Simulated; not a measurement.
# ZnB2H: a trial structure relaxed, part 3 of 3

Aim: relax a trial structure of ZnB2H and see where it ends.

DFT PBE, scalar-relativistic, plane waves, PAW. Earlier steps stand in the parts before.

## Step 4: Coarse relaxation, continued

The end of the coarse run is made exact in the group found at a tolerance of 0.06 Å and reduced to its primitive cell.

File input.yaml:

```yaml
crystal:
  lattice:
    - [2.3741095143, -2.8077832028, 0.0]
    - [2.3741095143, 2.8077832028, 0.0]
    - [0.0, 0.0, 2.7921808073]
  atoms:
    - { symbol: Zn, position: [0.0, 0.0, 0.0] }
    - { symbol: B, position: [0.3563510709, 0.6436489291, 0.0] }
    - { symbol: B, position: [0.6436489291, 0.3563510709, 0.0] }
    - { symbol: H, position: [0.5, 0.5, 0.5] }
basis:
  ecutwfc: 420
kpoints:
  mp_grid: { grid: [6, 6, 6] }
hamiltonian:
  xc: pbe
scf:
  occupations: { method: gaussian, width: 0.1 }
  lower_state_search: "off"
output:
  forces: true
  stress: true
  eigenvalues: true
relax:
  adjacent_minimum: "off"
  f_tol: 0.04
  max_steps: 70
  cell: { stress_tol: 0.4 }
```

On the command line:

```console
> dft run input.yaml --threads 1 --pin off --max-ram 2560MiB --backend cpu --events-out ev --progress --plain --runs-dir out
```

Standard output (excerpt; [...] marks lines left out):

```text
[...]
relax step   5: F+E_penalty+E_count = -3643.07741557 eV  Δ(F+E_penalty+E_count) = -2.621e-3 eV  max|allowed force component| = 3.917e-2 eV/Å  Δτ_max = 0.0000 Å  P = +0.039 GPa  Ω = 38.377 Å³  stress off target by 2.55e-1 GPa  SCF on the basis re-selected at this cell (its energy is not [...]
SCF converged after 5 iterations
Free energy (F): -3643.077416 eV
[...]
E sigma→0 (E₀):  -3643.073927 eV
[...]
    - [2.346289917582759, -2.795269399770524, -1.5689982028715986e-32]
    - [2.346289917582759, 2.795269399770524, -4.029300455756701e-33]
    - [-1.1595885058214327e-32, 5.797942529107164e-33, 2.9257333655469746]
  atoms:
    - { symbol: Zn, position: [-7.964172513466805e-20, 7.964172513466863e-20, 0.0] }
    - { symbol: B, position: [0.35808210286113584, 0.6419178971388644, 3.4211388289180104e-49] }
    - { symbol: B, position: [0.6419178971388644, 0.35808210286113584, 0.0] }
    - { symbol: H, position: [0.5, 0.5, 0.49999999999999994] }
```

Run time: 23 s. Hardware: 1 thread of Intel Xeon at 2.50GHz (Skylake/Cascade Lake), shared host; peak memory 0.35 GiB.

## Step 5: Full relaxation

The end of the coarse run is made exact in the group found at a tolerance of 0.06 Å and reduced to its primitive cell.

File input.yaml:

```yaml
crystal:
  lattice:
    - [2.3462899176, -2.7952693998, 0.0]
    - [2.3462899176, 2.7952693998, 0.0]
    - [0.0, 0.0, 2.9257333655]
  atoms:
    - { symbol: Zn, position: [0.0, 0.0, 0.0] }
    - { symbol: B, position: [0.3580821029, 0.6419178971, 0.0] }
    - { symbol: B, position: [0.6419178971, 0.3580821029, 0.0] }
    - { symbol: H, position: [0.5, 0.5, 0.5] }
basis:
  ecutwfc: 420
kpoints:
  mp_grid: { grid: [14, 14, 16] }
hamiltonian:
  xc: pbe
scf:
  occupations: { method: gaussian, width: 0.1 }
output:
  forces: true
  stress: true
  eigenvalues: true
relax:
  adjacent_minimum: "off"
  f_tol: 0.01
  max_steps: 80
  cell: { stress_tol: 0.05 }
```

On the command line:

```console
> dft run input.yaml --threads 1 --pin off --max-ram 2560MiB --backend cpu --events-out ev --progress --plain --runs-dir out
```

Standard output:

```text
Warning: RAYON_NUM_THREADS=1 ignored (pool sized by the plan → 1); use --threads N
Engine: dft, x86_64-unknown-linux-gnu
Pseudopotentials: kind: paw
Pseudopotential: Zn, paw, valence charge 12, recommended cutoff 420 eV (normal), Zn.paw
Pseudopotential: B, paw, valence charge 3, recommended cutoff 420 eV (normal), B.paw
Pseudopotential: H, paw, valence charge 1, recommended cutoff 420 eV (normal), H.paw
Functional definition: PBE
  parameter kappa = 0.804
  parameter beta = 0.06672455060314922
  exchange = pbe_x(kappa = kappa, mu = beta*pi^2/3)
  correlation = pbe_c(beta = beta)
Crystal: 4 atoms, lattice volume = 38.377 Å³
Basis set: ecut = 420 eV, 751 PW (Γ), exchange–correlation on 50×50×40 points (8 copies of the dense FFT grid, shifted against one another)
Bands: 14, of which v1, the nominal top of the filled ones, is band 10 counted from 1 (9 counted from 0)
Symmetry: 8 space group operations
Space group: Cmmm (ITA 65), of the structure as read, at distance tolerance 3.4e-5 Å
k-points: 513 of 3136
Non-local potential: Zn, projectors of the file, l = 0: 2, l = 1: 2, l = 2: 3, l = 3: 1
Non-local potential: B, projectors of the file, l = 0: 2, l = 1: 2, l = 2: 1
Non-local potential: H, projectors of the file, l = 0: 2, l = 1: 1
PAW form: soft (Blöchl's): semilocal exchange-correlation on the pseudo side does not see the compensation charge
PAW one-centre angular grid: Zn, 590 points (default); XC on 64 Gauss nodes
PAW one-centre angular grid: B, 110 points (default); XC on 64 Gauss nodes
PAW one-centre angular grid: H, 110 points (default); XC on 64 Gauss nodes
Initial density: superposition of atomic densities (neutral atoms: chi_scale 0, normalization atom), corrected by the library's trained network
Initial wavefunctions: pseudopotential atomic-orbital guess
Functional: x = pbe(κ = 0.804, μ = 0.2195149727645171), c = pbe(β = 0.06672455060314922)
SCF iter   1: F=—  HF=-3643.020644 eV  |F-HF|=—  |Δ(HF+E_count)|=         —  Δρ=5.20e-3  dr2=1.18e-2  ethr=1.77e-3  ⟨swp⟩=5.2  Hψ=36969  notcnv=0
preconditioner: auto → none  [metal: Δε(μ)=0.017 eV  Ē_g=10.899 eV  σ=0.100 eV  W_gap=0.10  n_scr=8 (ndim 8)  ℏωp=26.1 eV  f_vac=0.000  D(μ)=0.82/eV (n_scr^D=4)  sad-step TF]
SCF iter   2: F=—  HF=-3643.019828 eV  |F-HF|=—  |Δ(HF+E_count)|=   8.15e-4  Δρ=2.85e-3  dr2=4.86e-3  ethr=6.20e-5  ⟨swp⟩=1.3  Hψ=12358  notcnv=0
SCF iter   3: F=—  HF=-3643.021151 eV  |F-HF|=—  |Δ(HF+E_count)|=   1.32e-3  Δρ=4.54e-3  dr2=6.07e-3  ethr=2.56e-5  ⟨swp⟩=2.0  Hψ=13401  notcnv=0
SCF iter   4: F=—  HF=-3643.018924 eV  |F-HF|=—  |Δ(HF+E_count)|=   2.23e-3  Δρ=3.30e-4  dr2=2.34e-5  ethr=2.56e-5  ⟨swp⟩=2.0  Hψ=13331  notcnv=0
SCF iter   5: F=—  HF=-3643.018943 eV  |F-HF|=—  |Δ(HF+E_count)|=   1.90e-5  Δρ=9.91e-5  dr2=2.68e-6  ethr=1.23e-7  ⟨swp⟩=2.2  Hψ=12957  notcnv=0
SCF iter   6: F=-3643.018943 eV  HF=-3643.018943 eV  |F-HF|=6.79e-9  |Δ(HF+E_count)|=   3.30e-7  Δρ=2.15e-5  dr2=7.43e-8  ethr=5.26e-10  ⟨swp⟩=4.5  Hψ=33572  notcnv=0
SCF 1 converged in 6 iterations: F = -3643.018943 eV  dr2 = 7.43e-8
relax step   1: F+E_penalty+E_count = -3643.01894322 eV  Δ(F+E_penalty+E_count) = +0.000e0 eV  max|allowed force component| = 1.611e-1 eV/Å  Δτ_max = 0.0000 Å  P = -0.064 GPa  Ω = 38.377 Å³  (6 SCF iters, dr2 threshold 1.00e-7 eV, accepted)
Crystal: 4 atoms, lattice volume = 38.340 Å³
Basis set: ecut = 420 eV, 747 PW (Γ), exchange–correlation on 50×50×40 points (8 copies of the dense FFT grid, shifted against one another)
Initial density: handed on by an earlier stage of this run
Initial wavefunctions: those handed on with the density
iter 1 solved again at ethr=2.22e-7 eV; its pass at ethr=3.10e-3 eV (dr2=4.21e-5 eV) is discarded
SCF iter   1: F=—  HF=-3643.019650 eV  |F-HF|=—  |Δ(HF+E_count)|=         —  Δρ=4.07e-4  dr2=4.42e-5  ethr=2.22e-7  ⟨swp⟩=2.2  Hψ=45115  notcnv=0
preconditioner: auto → none  [metal: Δε(μ)=0.003 eV  Ē_g=10.875 eV  σ=0.100 eV  W_gap=0.02  n_scr=8 (ndim 8)  ℏωp=26.1 eV  f_vac=0.000  D(μ)=0.84/eV (n_scr^D=4)]
SCF iter   2: F=—  HF=-3643.019641 eV  |F-HF|=—  |Δ(HF+E_count)|=   8.82e-6  Δρ=1.48e-4  dr2=3.97e-6  ethr=2.22e-7  ⟨swp⟩=2.0  Hψ=11412  notcnv=0
SCF iter   3: F=—  HF=-3643.019641 eV  |F-HF|=—  |Δ(HF+E_count)|=   3.15e-7  Δρ=1.16e-4  dr2=3.26e-6  ethr=2.11e-9  ⟨swp⟩=6.9  Hψ=39660  notcnv=0
SCF iter   4: F=-3643.019640 eV  HF=-3643.019640 eV  |F-HF|=9.88e-9  |Δ(HF+E_count)|=   9.04e-7  Δρ=3.06e-5  dr2=1.22e-7  ethr=2.11e-9  ⟨swp⟩=3.4  Hψ=29774  notcnv=0
SCF 2 converged in 4 iterations: F = -3643.019640 eV  dr2 = 1.22e-7
relax step   2: F+E_penalty+E_count = -3643.01963998 eV  Δ(F+E_penalty+E_count) = -6.968e-4 eV  max|allowed force component| = 8.083e-2 eV/Å  Δτ_max = 0.0017 Å  P = -0.061 GPa  Ω = 38.340 Å³  energy of the carried Pulay correction = +5.135e-5 eV  (4 SCF iters, dr2 threshold 4.00e-7 eV, accepted)
Crystal: 4 atoms, lattice volume = 38.252 Å³
iter 1 solved again at ethr=6.28e-7 eV; its pass at ethr=3.10e-3 eV (dr2=1.19e-4 eV) is discarded
SCF iter   1: F=—  HF=-3643.020244 eV  |F-HF|=—  |Δ(HF+E_count)|=         —  Δρ=7.04e-4  dr2=1.24e-4  ethr=6.28e-7  ⟨swp⟩=2.0  Hψ=46304  notcnv=0
preconditioner: auto → none  [metal: Δε(μ)=0.010 eV  Ē_g=10.884 eV  σ=0.100 eV  W_gap=0.06  n_scr=8 (ndim 8)  ℏωp=26.2 eV  f_vac=0.000  D(μ)=0.85/eV (n_scr^D=4)]
SCF iter   2: F=—  HF=-3643.020235 eV  |F-HF|=—  |Δ(HF+E_count)|=   8.72e-6  Δρ=4.03e-4  dr2=3.68e-5  ethr=6.28e-7  ⟨swp⟩=2.0  Hψ=11444  notcnv=0
SCF iter   3: F=—  HF=-3643.020222 eV  |F-HF|=—  |Δ(HF+E_count)|=   1.36e-5  Δρ=1.99e-4  dr2=7.98e-6  ethr=1.94e-7  ⟨swp⟩=2.0  Hψ=11291  notcnv=0
SCF iter   4: F=—  HF=-3643.020221 eV  |F-HF|=—  |Δ(HF+E_count)|=   5.57e-7  Δρ=5.60e-5  dr2=5.10e-7  ethr=4.20e-8  ⟨swp⟩=2.0  Hψ=10749  notcnv=0
SCF iter   5: F=-3643.020221 eV  HF=-3643.020221 eV  |F-HF|=4.77e-9  |Δ(HF+E_count)|=   1.17e-7  Δρ=7.71e-6  dr2=7.85e-9  ethr=2.11e-9  ⟨swp⟩=4.7  Hψ=29371  notcnv=0
SCF 3 converged in 5 iterations: F = -3643.020221 eV  dr2 = 7.85e-9
relax step   3: F+E_penalty+E_count = -3643.02022137 eV  Δ(F+E_penalty+E_count) = -5.814e-4 eV  max|allowed force component| = 1.231e-2 eV/Å  Δτ_max = 0.0021 Å  P = +0.005 GPa  Ω = 38.252 Å³  energy of the carried Pulay correction = +1.724e-4 eV  (5 SCF iters, dr2 threshold 4.00e-7 eV, accepted)
Crystal: 4 atoms, lattice volume = 38.259 Å³
iter 1 solved again at ethr=2.46e-8 eV; its pass at ethr=3.10e-3 eV (dr2=4.67e-6 eV) is discarded
SCF iter   1: F=—  HF=-3643.020230 eV  |F-HF|=—  |Δ(HF+E_count)|=         —  Δρ=1.13e-4  dr2=5.17e-6  ethr=2.46e-8  ⟨swp⟩=2.3  Hψ=45758  notcnv=0
preconditioner: auto → none  [metal: Δε(μ)=0.009 eV  Ē_g=10.891 eV  σ=0.100 eV  W_gap=0.05  n_scr=8 (ndim 8)  ℏωp=26.2 eV  f_vac=0.000  D(μ)=0.85/eV (n_scr^D=4)]
SCF iter   2: F=—  HF=-3643.020232 eV  |F-HF|=—  |Δ(HF+E_count)|=   2.32e-6  Δρ=6.63e-5  dr2=9.80e-7  ethr=2.46e-8  ⟨swp⟩=2.1  Hψ=10725  notcnv=0
SCF iter   3: F=—  HF=-3643.020232 eV  |F-HF|=—  |Δ(HF+E_count)|=   7.87e-8  Δρ=3.90e-5  dr2=3.90e-7  ethr=5.16e-9  ⟨swp⟩=2.0  Hψ=11492  notcnv=0
SCF iter   4: F=—  HF=-3643.020232 eV  |F-HF|=—  |Δ(HF+E_count)|=   1.08e-7  Δρ=1.04e-5  dr2=1.77e-8  ethr=2.05e-9  ⟨swp⟩=2.1  Hψ=10657  notcnv=0
SCF iter   5: F=-3643.020232 eV  HF=-3643.020232 eV  |F-HF|=3.17e-10  |Δ(HF+E_count)|=   5.95e-9  Δρ=2.25e-6  dr2=9.64e-10  ethr=7.66e-11  ⟨swp⟩=4.0  Hψ=23793  notcnv=0
SCF 4 converged in 5 iterations: F = -3643.020232 eV  dr2 = 9.64e-10
relax step   4: F+E_penalty+E_count = -3643.02023200 eV  Δ(F+E_penalty+E_count) = -1.063e-5 eV  max|allowed force component| = 7.497e-3 eV/Å  Δτ_max = 0.0001 Å  P = -0.021 GPa  Ω = 38.259 Å³  energy of the carried Pulay correction = +1.625e-4 eV  (5 SCF iters, dr2 threshold 1.46e-8 eV, accepted)
Crystal: 4 atoms, lattice volume = 38.254 Å³
iter 1 solved again at ethr=1.73e-8 eV; its pass at ethr=3.10e-3 eV (dr2=3.29e-6 eV) is discarded
SCF iter   1: F=—  HF=-3643.020239 eV  |F-HF|=—  |Δ(HF+E_count)|=         —  Δρ=7.65e-5  dr2=3.38e-6  ethr=1.73e-8  ⟨swp⟩=2.5  Hψ=45284  notcnv=0
preconditioner: auto → none  [metal: Δε(μ)=0.010 eV  Ē_g=10.893 eV  σ=0.100 eV  W_gap=0.05  n_scr=8 (ndim 8)  ℏωp=26.2 eV  f_vac=0.000  D(μ)=0.85/eV (n_scr^D=4)]
SCF iter   2: F=—  HF=-3643.020241 eV  |F-HF|=—  |Δ(HF+E_count)|=   2.46e-6  Δρ=4.62e-5  dr2=6.58e-7  ethr=1.73e-8  ⟨swp⟩=2.0  Hψ=11740  notcnv=0
SCF iter   3: F=—  HF=-3643.020241 eV  |F-HF|=—  |Δ(HF+E_count)|=   2.21e-7  Δρ=1.81e-5  dr2=7.42e-8  ethr=3.46e-9  ⟨swp⟩=2.0  Hψ=11467  notcnv=0
SCF iter   4: F=-3643.020241 eV  HF=-3643.020241 eV  |F-HF|=1.77e-9  |Δ(HF+E_count)|=   2.18e-8  Δρ=5.71e-6  dr2=5.34e-9  ethr=3.53e-11  ⟨swp⟩=3.6  Hψ=30836  notcnv=0
SCF 5 converged in 4 iterations: F = -3643.020241 eV  dr2 = 5.34e-9
relax step   5: F+E_penalty+E_count = -3643.02024108 eV  Δ(F+E_penalty+E_count) = -9.080e-6 eV  max|allowed force component| = 8.889e-4 eV/Å  Δτ_max = 0.0001 Å  P = +0.007 GPa  Ω = 38.254 Å³  energy of the carried Pulay correction = +1.695e-4 eV  (4 SCF iters, dr2 threshold 6.70e-9 eV, accepted)
Initial wavefunctions: pseudopotential atomic-orbital guess (no wavefunctions were taken with the density)
iter 1 solved again at ethr=5.43e-8 eV; its pass at ethr=3.10e-3 eV (dr2=1.03e-5 eV) is discarded
SCF iter   1: F=—  HF=-3643.020094 eV  |F-HF|=—  |Δ(HF+E_count)|=         —  Δρ=1.23e-4  dr2=1.45e-7  ethr=5.43e-8  ⟨swp⟩=3.1  Hψ=57932  notcnv=0
SCF iter   2: F=—  HF=-3643.020127 eV  |F-HF|=—  |Δ(HF+E_count)|=   3.37e-5  Δρ=6.15e-5  dr2=3.69e-8  ethr=7.63e-10  ⟨swp⟩=2.2  Hψ=10947  notcnv=0
SCF iter   3: F=—  HF=-3643.020137 eV  |F-HF|=—  |Δ(HF+E_count)|=   9.52e-6  Δρ=3.21e-6  dr2=1.74e-9  ethr=1.94e-10  ⟨swp⟩=2.6  Hψ=11949  notcnv=0
SCF iter   4: F=—  HF=-3643.020137 eV  |F-HF|=—  |Δ(HF+E_count)|=   5.32e-9  Δρ=1.22e-6  dr2=2.56e-10  ethr=9.16e-12  ⟨swp⟩=2.1  Hψ=10900  notcnv=0
SCF iter   5: F=-3643.020137 eV  HF=-3643.020137 eV  |F-HF|=2.57e-10  |Δ(HF+E_count)|=   1.21e-9  Δρ=3.80e-7  dr2=6.55e-12  ethr=1.00e-12  ⟨swp⟩=4.8  Hψ=25461  notcnv=0
SCF 6 converged in 5 iterations: F = -3643.020137 eV  dr2 = 6.55e-12
relax step   6: F+E_penalty+E_count = -3643.02013683 eV  Δ(F+E_penalty+E_count) = +1.043e-4 eV  max|allowed force component| = 8.595e-4 eV/Å  Δτ_max = 0.0000 Å  P = +0.004 GPa  Ω = 38.254 Å³  stress off target by 3.79e-2 GPa  SCF on the basis re-selected at this cell (its energy is not comparable with the rows above)  (5 SCF iters)
basis re-selected at this cell: Δ(F+E_penalty+E_count) = +1.043e-4 eV, ΔP = -0.004 GPa vs the last step (what re-selecting the basis moved, of the pressure what is left beyond the Pulay correction that the steps carried, after the strain that the cell walked since its last selection, with what the two solves' SCF thresholds leave and, on support functions, any second-order correction that the steps lacked; it is no measure of the basis error at this ecutwfc). This SCF's stress stands 3.79e-2 GPa from its target on what of the cell is left free (relax.cell.stress_tol is 5.00e-2 GPa) and its largest allowed force component is 8.60e-4 eV/Å (relax.f_tol is 1.00e-2 eV/Å): within both
SCF converged after 5 iterations
Free energy (F): -3643.020137 eV
Harris-Foulkes:  -3643.020137 eV  (|F-HF|=2.57e-10)
Internal energy: -3643.015877 eV  (E = F + TS)
E sigma→0 (E₀):  -3643.018007 eV
Entropy (-TS):   -0.004260 eV (-1.065 meV/atom)
Fermi energy:    7.789964 eV
--- Per-component energies (eV) ---
  E_band       = 21.686787
  E_kinetic    = 232.915641
  E_local      = -1898.577777  (includes V_loc(G=0)·N_el)
  E_nonlocal   = 633.592250
  E_hartree    = 791.103714
  E_xc         = -208.948093
  E_vxc        = -137.880882  (∫ρ·V_xc dr)
  E_paw        = -1978.261842  (= ΣΔE_a)
  E_vpaw       = -390.568542  (= ΣTr[D̂ρ^β])
  E_aug_tail   = -0.001272  (compensation charges beyond the density's cutoff)
  E_ewald      = -1214.838497
  E_smearing   = -0.004260  (= −TS)
  E_closure    = -0.000000  (closes the sum)
  Σ components = -3643.020137   (vs F -3643.020137, Δ=0.00e0)
--- Forces (eV/Å), atoms counted from 1 ---
  atom   1  Zn     0.00000000    -0.00000000     0.00000000
  atom   2  B      0.00000000     0.00085953    -0.00000000
  atom   3  B      0.00000000    -0.00085953     0.00000000
  atom   4  H     -0.00000000     0.00000000     0.00000000
  max |Σ_I F_I| component: 1.08e-19 eV/Å
--- Stress (GPa, compression-positive) ---
       -0.037936       0.000000       0.000000
        0.000000       0.037370      -0.000000
        0.000000      -0.000000       0.011480
  P = ⅓ Tr σ = 0.0036 GPa (0.036 kbar)
--- Band table (eV; the first three rows and the last of 513) ---
  k-point 0: bands = ["-5.3862", "-0.4702", "-0.1428", "0.0479", "0.4249", "0.4808", "3.3622", "5.3284", "6.4555", "8.1519", "8.3850", "11.1470", "14.0474", "14.7882"]
  k-point 1: bands = ["-5.3298", "-0.4657", "-0.1386", "0.0651", "0.4148", "0.4713", "3.4023", "5.3767", "6.5029", "7.4502", "8.4215", "11.8368", "14.0729", "14.5555"]
  k-point 2: bands = ["-5.1610", "-0.4527", "-0.1267", "0.1123", "0.3865", "0.4448", "3.5176", "5.5188", "6.1635", "6.6409", "8.5294", "12.8229", "14.0285", "14.3683"]
  k-point 512: bands = ["-1.2718", "-0.0275", "0.0693", "0.1696", "0.3940", "0.5144", "1.3201", "2.4577", "3.9618", "6.4242", "7.4197", "9.0471", "12.6603", "15.9867"]
--- Relaxed structure (5 steps of the walk, 5 accepted, 1 SCFs on fresh bases) ---
  F+E_penalty+E_count = -3643.02013683 eV   max|allowed force component| = 8.595e-4 eV/Å   (the final SCF, on the basis selected at the relaxed cell)
  cell:  # Å, volume = 38.2544 Å³
    - [2.3288751341223737, -2.793372438101886, 0.0]
    - [2.3288751341223737, 2.793372438101886, 0.0]
    - [0.0, 0.0, 2.9401937007896737]
  atoms:
    - { symbol: Zn, position: [-9.696759215436252e-21, 9.696759215436252e-21, 0.0] }
    - { symbol: B, position: [0.3574571055281812, 0.6425428944718188, 0.0] }
    - { symbol: B, position: [0.6425428944718188, 0.3574571055281812, 0.0] }
    - { symbol: H, position: [0.5, 0.5, 0.5] }
```

It took 3.6 min on 1 thread of Intel Xeon at 2.50GHz (Skylake/Cascade Lake), shared host; peak memory 0.57 GiB.

Step by step:

```
step  energy from step 1 (eV/cell)  largest force component (eV/Å)  pressure (GPa)  volume (Å³)
   1                        0.0000                          0.1611           -0.06        38.38
   2                       -0.0007                          0.0808           -0.06        38.34
   3                       -0.0013                          0.0123            0.00        38.25
   4                       -0.0013                          0.0075           -0.02        38.26
   5                       -0.0013                          0.0009            0.01        38.25
   6                       -0.0012                          0.0009            0.00        38.25
```

Step 1 is the start. Step 6 repeats the geometry before it on a plane-wave basis chosen anew for that cell, so its energy need not be comparable with the rows above.

Lengths and angles in the start's conventional setting:

|  | before | after | change |
| --- | --- | --- | --- |
| a (Å) | 4.693 | 4.658 | -0.7 % |
| b (Å) | 5.591 | 5.587 | -0.1 % |
| c (Å) | 2.926 | 2.940 | +0.5 % |
| volume (Å³/atom) | 9.59 | 9.56 | -0.3 % |
| shortest distance (Å) | 1.587 | 1.593 | +0.4 % |
| space group (0.01 Å) | Cmmm | Cmmm | same |

The run keeps the 8 symmetry operations of the start, so it could not have lowered the symmetry.

## Step 6: Changed: occupations.method cold, occupations.width 0.001, preconditioner local_kerker

File input.yaml:

```yaml
crystal:
  lattice:
    - [2.3288751341, -2.7933724381, 0.0]
    - [2.3288751341, 2.7933724381, 0.0]
    - [0.0, 0.0, 2.9401937008]
  atoms:
    - { symbol: Zn, position: [0.0, 0.0, 0.0] }
    - { symbol: B, position: [0.3574571055, 0.6425428945, 0.0] }
    - { symbol: B, position: [0.6425428945, 0.3574571055, 0.0] }
    - { symbol: H, position: [0.5, 0.5, 0.5] }
basis:
  ecutwfc: 420
kpoints:
  mp_grid: { grid: [14, 14, 16] }
hamiltonian:
  xc: pbe
scf:
  occupations: { method: cold, width: 0.001 }
  mixing: { preconditioner: local_kerker }
output:
  forces: true
  eigenvalues: true
  stress: true
```

On the command line:

```console
> dft run input.yaml --threads 1 --pin off --max-ram 2560MiB --backend cpu --events-out ev --progress --plain --runs-dir out
```

Standard output (excerpt; [...] marks lines left out):

```text
Warning: RAYON_NUM_THREADS=1 ignored (pool sized by the plan → 1); use --threads N
[...]
Pseudopotentials: kind: paw
Pseudopotential: Zn, paw, valence charge 12, recommended cutoff 420 eV (normal), Zn.paw
Pseudopotential: B, paw, valence charge 3, recommended cutoff 420 eV (normal), B.paw
Pseudopotential: H, paw, valence charge 1, recommended cutoff 420 eV (normal), H.paw
Functional definition: PBE
[...]
Crystal: 4 atoms, lattice volume = 38.254 Å³
[...]
  atom   3  B      0.00000000     0.01128218     0.00000000
  atom   4  H      0.00000000    -0.00000000     0.00000000
[...]
--- Stress (GPa, compression-positive) ---
       -0.021612       0.000000       0.000000
        0.000000       0.055925      -0.000000
        0.000000      -0.000000       0.021740
  P = ⅓ Tr σ = 0.0187 GPa (0.187 kbar)
--- Band table (eV; the first three rows and the last of 513) ---
  k-point 0: bands = ["-5.3851", "-0.4707", "-0.1433", "0.0471", "0.4241", "0.4802", "3.3628", "5.3279", "6.4566", "8.1529", "8.3850", "11.1491", "14.0469", "14.7885"]
[...]
```

It took 32 s on 1 thread of Intel Xeon at 2.50GHz (Skylake/Cascade Lake), shared host; peak memory 0.53 GiB.

| run | ending | energy change | pressure (GPa) | gap (eV) | force (eV/Å) | cycles | time |
| --- | --- | --- | --- | --- | --- | --- | --- |
| step 5 | converged | 0 | 0.0 | 0.00 | 0.00 | - | 3.6 min |
| variant | converged | 0.0 meV/atom (σ→0) | 0.0 | 0.00 | 0.01 | 7 | 32 s |

Changing the smearing and mixing leaves the energy as it was (0.0 meV/atom).

## Step 7: Outcome

What follows sums up all 3 parts. Changes of volume or cell count from the first structure of part 1.

```
                                                              quantity                                                                      value
                                symmetry at the end (tolerance 0.05 Å)                                                  space group Cmmm (No. 65)
                                                     conventional cell  a = 4.658 Å, b = 5.587 Å, c = 2.940 Å, α = 90.00°, β = 90.00°, γ = 90.00°
                                                                volume                                                               9.56 Å³/atom
energy over the elements (uncorrected; H, N, O, F and Cl as molecules)                                                              +0.93 eV/atom
                                                       gap on the mesh                                                               none (metal)
```

In words: The space group Cmmm (No. 65) is kept, and the volume per atom grows by 2.1 % from the first guess. The formation energy is positive, so the separate elements lie lower. No finished test with a distortion of lower symmetry is shown, so the end may be a saddle point.
